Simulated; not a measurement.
# NdC2: the cost of one run

Computed with an electronic-structure code (DFT PBE, scalar-relativistic, plane waves, PAW; 4f electrons in the core of a trivalent norm-conserving potential, unless a step's input says otherwise).

1 further run of the same task is left out (it didn't finish). Runs told in other sessions of the task aren't counted.

## Step 1: Starting point

It takes space group Fd-3m (No. 227, cubic). The conventional cell has a = 7.530 Å, b = 7.530 Å, c = 7.530 Å, α = 90.00°, β = 90.00°, γ = 90.00°. Around Nd (site symmetry -43m) lie 12 C at 3.12 Å and 4 Nd at 3.26 Å. C (site symmetry -3m) has 6 C at 2.66 Å and 6 Nd at 3.12 Å in its first shell of neighbours.

Coordinates:

```xyz
6
Lattice="0.0000 3.7649 3.7649 3.7649 0.0000 3.7649 3.7649 3.7649 0.0000" Properties=species:S:1:pos:R:3 pbc="T T T"
Nd    5.6473    5.6473    5.6473
Nd    3.7649    3.7649    3.7649
C     2.8236    0.9412    2.8236
C     2.8236    2.8236    0.9412
C     0.9412    2.8236    2.8236
C     0.9412    0.9412    0.9412
```

Recipe of the guess: species swapped into a database cell of TbIr2 (Fd-3m, No. 227), with Nd on the Tb sites and C on the Ir sites. Its size is a rough estimate.

## Step 2: Probe: one point on a coarse mesh

Contents of input.yaml:

```yaml
crystal:
  lattice:
    - [0.0, 3.7648624, 3.7648624]
    - [3.7648624, 0.0, 3.7648624]
    - [3.7648624, 3.7648624, 0.0]
  atoms:
    - { symbol: Nd, position: [0.75, 0.75, 0.75] }
    - { symbol: Nd, position: [0.5, 0.5, 0.5] }
    - { symbol: C, position: [0.125, 0.625, 0.125] }
    - { symbol: C, position: [0.125, 0.125, 0.625] }
    - { symbol: C, position: [0.625, 0.125, 0.125] }
    - { symbol: C, position: [0.125, 0.125, 0.125] }
basis:
  ecutwfc: 660
kpoints:
  mp_grid: { grid: [4, 4, 4] }
hamiltonian:
  xc: pbe
  pseudopotentials:
    kind: paw
    paw: { Nd: "pseudopotentials/pbe/nc/lanthanide_3plus/Nd.nc.paw" }
scf:
  occupations: { method: gaussian, width: 0.1 }
  lower_state_search: "off"
output:
  forces: true
  stress: true
  eigenvalues: true
```

Started as:

```sh
$ dft run input.yaml --threads 1 --pin off --max-ram 2560MiB --backend cpu --events-out ev --progress --plain --runs-dir out
```

What time and memory should one allow on 1 thread of Arm Neoverse V2, shared host?

About 2.7 s, with a peak of 0.35 GiB.
